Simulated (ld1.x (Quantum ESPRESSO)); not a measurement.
**Pseudopotential generation for iron: TM, PBE**

Aim: build the potential from the settings below, then test how well it stands in for the atom: other configurations, scattering, ghost states and the plane-wave cutoff that it needs.

The numbers are computed with ld1.x (Quantum ESPRESSO) 7.5 (PBE, scalar-relativistic, spin-unpolarised reference atom).

### Step 1. Settings

Typed settings, in words:

```json
{"element": "iron (Fe, Z = 26)", "type": "norm-conserving Troullier–Martins (Kleinman–Bylander form)", "frozen core": "[Ne]", "valence charge": "16", "reference configuration": "3s2 3p6 3d6 4s2 4p0", "partial waves": "3p (bound): rc 1.10 bohr; 3d (bound): rc 1.30 bohr; 3s (bound): rc 1.35 bohr", "occupied shells without a wave": "4s", "local potential": "the s channel", "core correction": "Bessel-smoothed model core inside 1.15 bohr"}
```

### Step 2. Generating the potential

Input file Fe.in:

```
 &input
   title='Fe', zed=26., rel=1, dft='PBE', iswitch=3,
   config='[Ar] 3d6 4s2 4p0',
   nld=3, rlderiv=1.50, eminld=-9.0, emaxld=5.0, deld=0.04
 /
 &inputp
   pseudotype=2, tm=.true., lloc=0,
   nlcc=.true., new_core_ps=.true., rcore=1.15,
   file_pseudopw='Fe.UPF', file_wfcaegen='ae.wfc', file_wfcncgen='nc.wfc', file_beta='beta', file_chi='chi'
 /
3
3P  2  1   6.00   0.00  1.10  1.10  0.0
3D  3  2   6.00   0.00  1.30  1.30  0.0
3S  1  0   2.00   0.00  1.35  1.35  0.0
 &test
   configts(1)='3s2 3p6 3d6 4s2 4p0'
 /
```

Launch:

```bash
$ ld1.x < Fe.in > Fe.out
```

Output in Fe.out (without the banner and most projector matrices):

```text
     Program LD1 v.7.5
     --------------------------- All-electron run ----------------------------

     Fe
     scalar relativistic calculation

     atomic number is 26.00
     dft =PBE   lsd =0 sic =0 latt =0  beta=0.20 tr2=1.0E-14
     Exchange-correlation= PBE
                           (   1   4   3   4   0   0   0)
     mesh =1191 r(mesh) = 101.18024 a.u. xmin = -7.00 dx = 0.01250
     1 Ry =  13.60569312 eV, c = 137.03599908

     n l     nl                  e(Ry)          e(Ha)          e(eV)
     1 0     1S 1( 2.00)      -514.4115      -257.2057     -6998.9247
     2 0     2S 1( 2.00)       -60.2488       -30.1244      -819.7264
     2 1     2P 1( 6.00)       -51.3354       -25.6677      -698.4539
     3 0     3S 1( 2.00)        -6.9102        -3.4551       -94.0175
     3 1     3P 1( 6.00)        -4.4131        -2.2065       -60.0427
     3 2     3D 1( 6.00)        -0.5516        -0.2758        -7.5048
     4 0     4S 1( 2.00)        -0.3889        -0.1945        -5.2918
     4 1     4P 1( 0.00)        -0.0974        -0.0487        -1.3253

     final scf error:  5.6E-15 reached in  30 iterations

     Etot =   -2544.902313 Ry,   -1272.451157 Ha,  -34625.159902 eV

     Ekin =    2575.339029 Ry,    1287.669514 Ha,   35039.272513 eV
     Encl =   -6085.383349 Ry,   -3042.691675 Ha,  -82795.858387 eV
     Eh   =    1076.231767 Ry,     538.115884 Ha,   14642.879154 eV
     Exc  =    -111.089760 Ry,     -55.544880 Ha,   -1511.453182 eV

     normalization and overlap integrals

     s(1S/1S) =  1.000000  <r> =   0.0585  <r2> =    0.0046  r(max) =   0.0385
     s(2S/2S) =  1.000000  <r> =   0.2669  <r2> =    0.0841  r(max) =   0.2213
     s(2P/2P) =  1.000000  <r> =   0.2355  <r2> =    0.0682  r(max) =   0.1790
     s(3S/3S) =  1.000000  <r> =   0.8106  <r2> =    0.7587  r(max) =   0.6990
     s(3P/3P) =  1.000000  <r> =   0.8577  <r2> =    0.8683  r(max) =   0.7167
     s(3D/3D) =  1.000000  <r> =   1.1409  <r2> =    1.7649  r(max) =   0.7078
     s(4S/4S) =  1.000000  <r> =   2.9886  <r2> =   10.4166  r(max) =   2.4095
     s(4P/4P) =  1.000000  <r> =   4.4716  <r2> =   24.1571  r(max) =   3.3348

     ------------------------ End of All-electron run ------------------------

     --------------------- Generating NC pseudopotential ---------------------

      Generating local pot.: lloc=0, matching radius rcloc =   1.3500

      Computing core charge for nlcc:

       r > 1.15 : true rho core
      Core charge pseudized with two Bessel functions
      Integrated core pseudo-charge :   1.62

      Wfc   3P  rcut= 1.096  Using Troullier-Martins method

      Wfc   3D  rcut= 1.306  Using Troullier-Martins method

     ------------------- End of pseudopotential generation -------------------

     [... the all-electron block is printed once more ...]


     Computing logarithmic derivative in   1.50783
     Computing logarithmic derivative in   1.50783
     Computing the partial wave expansion
       no projector for channel:   0
     R is outside the sphere for l=    1 j= 0.00
     R is outside the sphere for l=    2 j= 0.00

     ---------------------- Testing the pseudopotential ----------------------

     Fe
     scalar relativistic calculation

     atomic number is 26.00   valence charge is 16.00
     dft =PBE   lsd =0 sic =0 latt =0  beta=0.20 tr2=1.0E-14
     mesh =1191 r(mesh) = 101.18024 xmin = -7.00 dx = 0.01250

     n l     nl             e AE (Ry)        e PS (Ry)    De AE-PS (Ry)
     1 0     3S   1( 2.00)       -6.91016       -6.91016       -0.00000
     2 1     3P   1( 6.00)       -4.41305       -4.41310        0.00004
     3 2     3D   1( 6.00)       -0.55159       -0.55159        0.00000
     2 0     4S   1( 2.00)       -0.38894       -0.45749        0.06855  !
     3 1     4P   1( 0.00)       -0.09741       -0.10543        0.00802  !

     eps = 6.3E-15  iter = 23

     Etot =   -2544.902313 Ry,   -1272.451157 Ha,  -34625.159902 eV
     Etotps =  -249.037068 Ry,    -124.518534 Ha,   -3388.321928 eV

     Ekin =     126.075918 Ry,      63.037959 Ha,    1715.350255 eV
     Encl =    -517.520275 Ry,    -258.760138 Ha,   -7041.222051 eV
     Ehrt =     212.106732 Ry,     106.053366 Ha,    2885.859103 eV
     Ecxc =     -25.984428 Ry,     -12.992214 Ha,    -353.536158 eV
     (Ecc =      -0.328938 Ry,      -0.164469 Ha,      -4.475429 eV)
     Epseu=     -43.715015 Ry,     -21.857507 Ha,    -594.773077 eV

     ---------------------- End of pseudopotential test ----------------------
```

Wall time 2.1 s (1 thread, shared host). (Generation and the later configuration tests together.)

All-electron and pseudo partial waves u(r) = r·R(r), from the program's wave files:

| r (bohr) | 3d AE | 3d PS | 3p AE | 3p PS |
| --- | --- | --- | --- | --- |
| 0.068 | 0.0278 | 0.0048 | -0.3804 | 0.0280 |
| 0.135 | 0.1332 | 0.0356 | -0.6072 | 0.1075 |
| 0.202 | 0.2858 | 0.1104 | -0.4797 | 0.2307 |
| 0.270 | 0.4490 | 0.2359 | -0.1526 | 0.3878 |
| 0.338 | 0.5960 | 0.4001 | 0.2223 | 0.5613 |
| 0.405 | 0.7140 | 0.5772 | 0.5543 | 0.7316 |
| 0.473 | 0.8044 | 0.7450 | 0.8182 | 0.8874 |
| 0.540 | 0.8659 | 0.8760 | 0.9992 | 1.0113 |
| 0.608 | 0.9034 | 0.9618 | 1.1094 | 1.0987 |
| 0.675 | 0.9201 | 0.9996 | 1.1581 | 1.1441 |
| 0.742 | 0.9209 | 0.9993 | 1.1613 | 1.1515 |
| 0.810 | 0.9095 | 0.9728 | 1.1309 | 1.1262 |
| 0.878 | 0.8893 | 0.9323 | 1.0777 | 1.0762 |
| 0.945 | 0.8633 | 0.8881 | 1.0114 | 1.0111 |
| 1.013 | 0.8329 | 0.8444 | 0.9365 | 0.9364 |
| 1.080 | 0.8006 | 0.8046 | 0.8596 | 0.8596 |
| 1.148 | 0.7664 | 0.7672 | 0.7818 | 0.7818 |
| 1.215 | 0.7322 | 0.7323 | 0.7075 | 0.7075 |
| 1.283 | 0.6977 | 0.6977 | 0.6361 | 0.6361 |
| 1.350 | 0.6643 | 0.6643 | 0.5702 | 0.5702 |
| 1.418 | 0.6313 | 0.6313 | 0.5086 | 0.5086 |
| 1.485 | 0.5998 | 0.5998 | 0.4529 | 0.4529 |
| 1.553 | 0.5691 | 0.5691 | 0.4017 | 0.4017 |
| 1.620 | 0.5402 | 0.5402 | 0.3561 | 0.3561 |
| 1.688 | 0.5121 | 0.5121 | 0.3145 | 0.3145 |
| 1.755 | 0.4858 | 0.4858 | 0.2778 | 0.2778 |

### Step 3. Transferability test

Input file Fe.test.in:

```
 &input
   title='Fe', zed=26., rel=1, dft='PBE', iswitch=2,
   config='[Ar] 3d6 4s2 4p0'
 /
 &test
   file_pseudo='Fe.UPF', nconf=8,
   configts(1)='3s2 3p6 3d6 4s2 4p0',
   configts(2)='3s2 3p6 3d6 4s1 4p0',
   configts(3)='3s2 3p6 3d6 4s0 4p0',
   configts(4)='3s2 3p6 3d5 4s0 4p0',
   configts(5)='3s2 3p6 3d5 4s2 4p1',
   configts(6)='3s2 3p6 3d6 4s0 4p2',
   configts(7)='3s1 3p6 3d6 4s2 4p0',
   configts(8)='3s2 3p6 3d7 4s1 4p0'
 /
```

Launch:

```bash
$ ld1.x < Fe.test.in > Fe.test.out
```

Fe.test.out, the pseudopotential blocks:

```text
     ---------------------- Testing the pseudopotential ----------------------

     Fe
     scalar relativistic calculation

     atomic number is 26.00   valence charge is 16.00
     dft =PBE   lsd =0 sic =0 latt =0  beta=0.20 tr2=1.0E-14
     mesh =1191 r(mesh) = 101.18024 xmin = -7.00 dx = 0.01250

     n l     nl             e AE (Ry)        e PS (Ry)    De AE-PS (Ry)
     1 0     3S   1( 2.00)       -6.91016       -6.91016       -0.00000
     2 1     3P   1( 6.00)       -4.41305       -4.41310        0.00004
     3 2     3D   1( 6.00)       -0.55159       -0.55159        0.00000
     2 0     4S   1( 2.00)       -0.38894       -0.45749        0.06855  !
     3 1     4P   1( 0.00)       -0.09741       -0.10543        0.00802  !

     eps = 6.3E-15  iter = 23

     Etot =   -2544.902313 Ry,   -1272.451157 Ha,  -34625.159902 eV
     Etotps =  -249.037068 Ry,    -124.518534 Ha,   -3388.321928 eV

     Ekin =     126.075918 Ry,      63.037959 Ha,    1715.350255 eV
     Encl =    -517.520275 Ry,    -258.760138 Ha,   -7041.222051 eV
     Ehrt =     212.106732 Ry,     106.053366 Ha,    2885.859103 eV
     Ecxc =     -25.984428 Ry,     -12.992214 Ha,    -353.536158 eV
     (Ecc =      -0.328938 Ry,      -0.164469 Ha,      -4.475429 eV)
     Epseu=     -43.715015 Ry,     -21.857507 Ha,    -594.773077 eV

     ---------------------- End of pseudopotential test ----------------------

     ---------------------- Testing the pseudopotential ----------------------

     Fe
     [...]
     n l     nl             e AE (Ry)        e PS (Ry)    De AE-PS (Ry)
     1 0     3S   1( 2.00)       -7.53679       -7.59982        0.06303  !
     2 1     3P   1( 6.00)       -5.04068       -5.10355        0.06288  !
     3 2     3D   1( 6.00)       -1.17273       -1.23269        0.05996  !
     2 0     4S   1( 1.00)       -0.90612       -1.04207        0.13595  !
     3 1     4P   1( 0.00)       -0.53939       -0.59908        0.05969  !

     eps = 6.0E-15  iter = 23

     Etot =   -2544.260749 Ry,   -1272.130374 Ha,  -34616.430970 eV
     Etotps =  -248.294205 Ry,    -124.147102 Ha,   -3378.214754 eV
     dEtot_ae =       0.641565 Ry
     dEtot_ps =       0.742864 Ry,   Delta E=      -0.101299 Ry

     [...]
     ---------------------- End of pseudopotential test ----------------------

     ---------------------- Testing the pseudopotential ----------------------

     Fe
     [...]
     n l     nl             e AE (Ry)        e PS (Ry)    De AE-PS (Ry)
     1 0     3S   1( 2.00)       -8.26651       -8.40024        0.13373  !
     2 1     3P   1( 6.00)       -5.77068       -5.90364        0.13296  !
     3 2     3D   1( 6.00)       -1.89018       -2.01707        0.12688  !
     2 0     4S   1( 0.00)       -1.48462       -1.69797        0.21334  !
     3 1     4P   1( 0.00)       -1.05088       -1.17853        0.12765  !

     eps = 7.7E-15  iter = 28

     Etot =   -2543.069838 Ry,   -1271.534919 Ha,  -34600.227810 eV
     Etotps =  -246.929310 Ry,    -123.464655 Ha,   -3359.644409 eV
     dEtot_ae =       1.832475 Ry
     dEtot_ps =       2.107759 Ry,   Delta E=      -0.275284 Ry

     [...]
     ---------------------- End of pseudopotential test ----------------------

     ---------------------- Testing the pseudopotential ----------------------

     Fe
     [...]
     n l     nl             e AE (Ry)        e PS (Ry)    De AE-PS (Ry)
     1 0     3S   1( 2.00)       -9.64074       -9.78791        0.14717  !
     2 1     3P   1( 6.00)       -7.12652       -7.27050        0.14399  !
     3 2     3D   1( 5.00)       -3.17627       -3.31289        0.13662  !
     2 0     4S   1( 0.00)       -2.30054       -2.59083        0.29030  !
     3 1     4P   1( 0.00)       -1.77381       -1.94721        0.17340  !

     eps = 6.3E-15  iter = 34

     Etot =   -2540.554477 Ry,   -1270.277238 Ha,  -34566.004573 eV
     Etotps =  -244.280839 Ry,    -122.140419 Ha,   -3323.610127 eV
     dEtot_ae =       4.347837 Ry
     dEtot_ps =       4.756230 Ry,   Delta E=      -0.408393 Ry

     [...]
     ---------------------- End of pseudopotential test ----------------------

     ---------------------- Testing the pseudopotential ----------------------

     Fe
     [...]
     n l     nl             e AE (Ry)        e PS (Ry)    De AE-PS (Ry)
     1 0     3S   1( 2.00)       -7.47000       -7.43594       -0.03406  !
     2 1     3P   1( 6.00)       -4.95814       -4.92352       -0.03462  !
     3 2     3D   1( 5.00)       -1.03667       -1.00328       -0.03339  !
     2 0     4S   1( 2.00)       -0.55032       -0.63526        0.08494  !
     3 1     4P   1( 1.00)       -0.19301       -0.19768        0.00467

     eps = 7.6E-16  iter = 21

     Etot =   -2544.259401 Ry,   -1272.129701 Ha,  -34616.412636 eV
     Etotps =  -248.415458 Ry,    -124.207729 Ha,   -3379.864488 eV
     dEtot_ae =       0.642912 Ry
     dEtot_ps =       0.621610 Ry,   Delta E=       0.021302 Ry

     [...]
     ---------------------- End of pseudopotential test ----------------------

     ---------------------- Testing the pseudopotential ----------------------

     Fe
     [...]
     n l     nl             e AE (Ry)        e PS (Ry)    De AE-PS (Ry)
     1 0     3S   1( 2.00)       -7.14954       -7.19601        0.04647  !
     2 1     3P   1( 6.00)       -4.65294       -4.69955        0.04661  !
     3 2     3D   1( 6.00)       -0.78198       -0.82340        0.04142  !
     2 0     4S   1( 0.00)       -0.53031       -0.62826        0.09794  !
     3 1     4P   1( 2.00)       -0.20297       -0.21851        0.01554  !

     eps = 8.0E-15  iter = 27

     Etot =   -2544.280874 Ry,   -1272.140437 Ha,  -34616.704793 eV
     Etotps =  -248.271322 Ry,    -124.135661 Ha,   -3377.903424 eV
     dEtot_ae =       0.621439 Ry
     dEtot_ps =       0.765746 Ry,   Delta E=      -0.144307 Ry

     [...]
     ---------------------- End of pseudopotential test ----------------------

     ---------------------- Testing the pseudopotential ----------------------

     Fe
     [...]
     n l     nl             e AE (Ry)        e PS (Ry)    De AE-PS (Ry)
     1 0     3S   1( 1.00)       -8.11402       -8.11495        0.00093
     2 1     3P   1( 6.00)       -5.59998       -5.59573       -0.00425
     3 2     3D   1( 6.00)       -1.65945       -1.65558       -0.00387
     2 0     4S   1( 2.00)       -1.04137       -1.17256        0.13118  !
     3 1     4P   1( 0.00)       -0.62810       -0.66828        0.04018  !

     eps = 7.2E-15  iter = 38

     Etot =   -2537.414403 Ry,   -1268.707202 Ha,  -34523.281693 eV
     Etotps =  -241.546260 Ry,    -120.773130 Ha,   -3286.404290 eV
     dEtot_ae =       7.487910 Ry
     dEtot_ps =       7.490808 Ry,   Delta E=      -0.002898 Ry

     [...]
     ---------------------- End of pseudopotential test ----------------------

     ---------------------- Testing the pseudopotential ----------------------

     Fe
     [...]
     n l     nl             e AE (Ry)        e PS (Ry)    De AE-PS (Ry)
     1 0     3S   1( 2.00)       -6.57666       -6.61452        0.03786  !
     2 1     3P   1( 6.00)       -4.08978       -4.12795        0.03817  !
     3 2     3D   1( 7.00)       -0.28033       -0.31501        0.03469  !
     2 0     4S   1( 1.00)       -0.31273       -0.38619        0.07346  !
     3 1     4P   1( 0.00)       -0.06376       -0.07974        0.01598  !

     eps = 6.1E-15  iter = 23

     Etot =   -2544.960455 Ry,   -1272.480228 Ha,  -34625.950962 eV
     Etotps =  -249.043629 Ry,    -124.521814 Ha,   -3388.411188 eV
     dEtot_ae =      -0.058142 Ry
     dEtot_ps =      -0.006561 Ry,   Delta E=      -0.051581 Ry

     [...]
     ---------------------- End of pseudopotential test ----------------------
```

The tests as a table, with energies relative to 3s2 3p6 3d6 4s2 4p0.

```tsv
valence configuration	charge	ΔE all-electron (eV)	error AE − PS (meV)
3s2 3p6 3d6 4s1 4p0	+1	8.729	-1378
3s2 3p6 3d6 4s0 4p0	+2	24.932	-3745
3s2 3p6 3d5 4s0 4p0	+3	59.155	-5556
3s2 3p6 3d5 4s2 4p1	0	8.747	+290
3s2 3p6 3d6 4s0 4p2	0	8.455	-1963
3s1 3p6 3d6 4s2 4p0	+1	101.878	-39
3s2 3p6 3d7 4s1 4p0	0	-0.791	-702
```

### Step 4. Does it scatter like the atom?

Taken from the files of the generation run. The phase is arctan(r·u′/u) with u = r·R, unwrapped, with energies in Ry. A pole is an energy at which the radial function vanishes at the test radius. The pseudo phase is shifted by a multiple of π to meet the all-electron one at the reference energy. Levels narrower than the energy grid can be missing from the poles. The last column is the largest difference on the grid between −1 and +1 Ry.

| channel | radius (bohr) | reference (Ry) | poles AE | poles PS | window around the reference with phases within 0.05 rad (Ry) | largest difference near zero (rad) |
| --- | --- | --- | --- | --- | --- | --- |
| s | 1.51 | -6.91 | -6.28 | -6.29 | below -1.7 | 0.311 |
| p | 1.51 | -4.41 | -3.56 | -3.58 | below 0.8 | 0.049 |
| d | 1.51 | -0.55 | 0.75 | 0.72 | below 4.1 | 0.007 |

Phases (rad) along the scan:

| E (Ry) | s AE | s PS | d AE | d PS |
| --- | --- | --- | --- | --- |
| -9.00 | 1.200 | 1.194 | 1.348 | 1.347 |
| -8.52 | 1.128 | 1.119 | 1.341 | 1.340 |
| -8.04 | 0.967 | 0.954 | 1.334 | 1.333 |
| -7.56 | 0.372 | 0.348 | 1.326 | 1.324 |
| -7.08 | -1.061 | -1.062 | 1.317 | 1.315 |
| -6.60 | -1.472 | -1.473 | 1.307 | 1.305 |
| -6.12 | -1.602 | -1.606 | 1.296 | 1.293 |
| -5.64 | -1.668 | -1.674 | 1.282 | 1.280 |
| -5.16 | -1.710 | -1.718 | 1.267 | 1.264 |
| -4.68 | -1.742 | -1.752 | 1.248 | 1.245 |
| -4.20 | -1.769 | -1.782 | 1.225 | 1.221 |
| -3.72 | -1.793 | -1.809 | 1.195 | 1.191 |
| -3.24 | -1.816 | -1.837 | 1.155 | 1.151 |
| -2.76 | -1.839 | -1.866 | 1.099 | 1.093 |
| -2.28 | -1.863 | -1.899 | 1.010 | 1.003 |
| -1.80 | -1.890 | -1.936 | 0.849 | 0.841 |
| -1.32 | -1.920 | -1.981 | 0.486 | 0.477 |
| -0.84 | -1.955 | -2.038 | -0.347 | -0.350 |
| -0.36 | -1.996 | -2.112 | -1.085 | -1.086 |
| 0.12 | -2.046 | -2.213 | -1.392 | -1.395 |
| 0.60 | -2.108 | -2.359 | -1.539 | -1.545 |
| 1.08 | -2.188 | -2.577 | -1.627 | -1.636 |
| 1.56 | -2.295 | -2.901 | -1.691 | -1.702 |
| 2.04 | -2.441 | -3.316 | -1.742 | -1.757 |
| 2.52 | -2.643 | -3.711 | -1.790 | -1.808 |
| 3.00 | -2.915 | -4.000 | -1.836 | -1.861 |
| 3.48 | -3.241 | -4.192 | -1.885 | -1.918 |
| 3.96 | -3.565 | -4.322 | -1.942 | -1.986 |
| 4.44 | -3.832 | -4.412 | -2.010 | -2.071 |
| 4.92 | -4.029 | -4.479 | -2.097 | -2.184 |

### Step 5. Plane-wave convergence, by spherical Bessel functions

This step uses the generator's waves and projectors in a separate script. Basis: spherical Bessel functions vanishing at 20 bohr, q² up to the cutoff; potential fixed at the reference.

All-electron valence levels (Ry): 3p -4.4131, 4p -0.0974, 3d -0.5516, 3s -6.9102, 4s -0.3889. The lowest levels of each channel (Ry) by cutoff; the last column sums, over occupied levels, occupation times the distance from the level at 400 Ry. A positive value at high cutoff is not a bound level.

| cutoff (Ry) | p #1 | p #2 | d #1 | s #1 | s #2 | f #1 | Σ f·Δε (mRy) |
| --- | --- | --- | --- | --- | --- | --- | --- |
| 8 | -1.6774 | -0.0184 | 0.0567 | -6.2581 | -0.3179 | 0.1111 | 21647.0 |
| 15 | -3.0448 | -0.0515 | 0.0556 | -6.8233 | -0.4131 | 0.1111 | 12115.4 |
| 25 | -3.9237 | -0.0787 | 0.0530 | -6.8751 | -0.4526 | 0.1111 | 6643.5 |
| 35 | -4.2695 | -0.0951 | 0.0445 | -6.8876 | -0.4559 | 0.1111 | 4486.1 |
| 50 | -4.3952 | -0.1038 | -0.0682 | -6.9071 | -0.4565 | 0.1111 | 3015.6 |
| 70 | -4.4119 | -0.1053 | -0.3319 | -6.9090 | -0.4573 | 0.1111 | 1328.1 |
| 100 | -4.4125 | -0.1053 | -0.5263 | -6.9099 | -0.4574 | 0.1111 | 156.1 |
| 120 | -4.4129 | -0.1054 | -0.5483 | -6.9101 | -0.4575 | 0.1111 | 21.1 |
| 140 | -4.4131 | -0.1054 | -0.5512 | -6.9101 | -0.4575 | 0.1111 | 2.3 |
| 180 | -4.4131 | -0.1054 | -0.5514 | -6.9101 | -0.4575 | 0.1111 | 1.2 |
| 200 | -4.4131 | -0.1054 | -0.5514 | -6.9101 | -0.4575 | 0.1111 | 0.9 |
| 260 | -4.4131 | -0.1054 | -0.5515 | -6.9101 | -0.4575 | 0.1111 | 0.2 |
| 400 | -4.4131 | -0.1054 | -0.5516 | -6.9101 | -0.4575 | 0.1111 | 0.0 |

The sum stays within 10 mRy from 140 Ry and within 1 mRy from 200 Ry. The sum leaves out empty levels, which can need more. Ghost test: no level below the all-electron spectrum of its channel (p, d, s, f tested).

### Step 6. Outcome

```
                                                quantity                               value
               cutoffs for 10 and 1 mRy, occupied levels                   140 Ry and 200 Ry
                                            bound ghosts                          none found
                       largest miss of a reference level                        933 meV (4s)
                            largest test error (AE − PS)  -5556 meV, for 3s2 3p6 3d5 4s0 4p0
largest phase difference near zero energy, channels read                           0.311 rad
```

In words: Already in the reference configuration the 4s level is off by 933 meV; it has no partial wave or projector of its own. By total energies transferability is poor: the largest error is 5556 meV on 59.2 eV, for 3s2 3p6 3d5 4s0 4p0. That test lies far up in energy; among those under 40 eV, nearer to bonding, the largest error is 3745 meV. The potential is very hard: the looser tolerance needs 140 Ry. The slowest occupied level is 3d: taken alone it needs 140 Ry to come within 1 mRy, against 90 Ry for 3s. The Bessel-basis test finds no level below the valence levels. Of the channels read, s scatters worst near zero energy, by up to 0.31 rad.
